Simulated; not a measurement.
# Ionising americium step by step, Am⁴⁸⁺ to Am⁷¹⁺

An exercise on one series of results from a longer session: the logs are not shown, and one member is left open.

Program: a radial shooting solver on a logarithmic mesh, Libxc functionals. Level of theory: non-relativistic Kohn-Sham, TPSS, spin-polarised, spherical densities, point nucleus; open shells are filled with parallel spins first. These are calculated values, not measurements, unless marked.

**The atom as given**

```
element             : americium (Z = 95)
charges             : 48 to 71
first configuration : [Kr] 4d10 4f1
last configuration  : [Ar] 3d6
```

Outer shells as boxes (Hund's rule):

Am⁴⁸⁺
```
[Kr] core
4d [↑↓][↑↓][↑↓][↑↓][↑↓]
4f [↑ ][  ][  ][  ][  ][  ][  ]
```

Am⁷¹⁺
```
[Ar] core
3d [↑↓][↑ ][↑ ][↑ ][↑ ]
```

The first run:

Input:

```text
Z 95
configuration [Kr] 4d10 4f1
relativity non-relativistic
functional tpss,tpss
spin polarised
nucleus point
```

Among the steps run: Am⁴⁸⁺, [Kr] 4d10 4f1.

One of the session's tables, all rows but one given; the rest of the session is left out.

It belongs to the step «Am⁴⁸⁺, [Kr] 4d10 4f1». From the orbitals of this run (lengths in bohr):

```
  level     <r>  outermost maximum (interpolated)  90 % within  nodes
  4s up  0.3256                             0.320        0.459      3
4s down  0.3257                             0.320        0.459      3
  4p up  0.3215                             0.315        0.458      2
4p down  0.3216                             0.315        0.458      2
  4d up  0.3096                             0.298        0.450      1
4d down  0.3097                             0.298        0.450      1
  4f up       ?                                 ?            ?      ?
4f down  0.2812                             0.242        0.417      0
```

**Question.** Estimate the row for 4f up.

The run gave: <r>: 0.2810; outermost maximum (interpolated): 0.242; 90 % within: 0.417; nodes: 0. In the column «<r>» it is the lowest.

Caveats from the session: Relativity is left out here, which matters for elements this heavy. Open shells are spherical and high-spin; term and fine-structure splittings are not resolved.

Run times: 24 timed runs behind this took 0.09 to 0.16 s of wall time each (median 0.14 s), on one thread (processor not recorded).
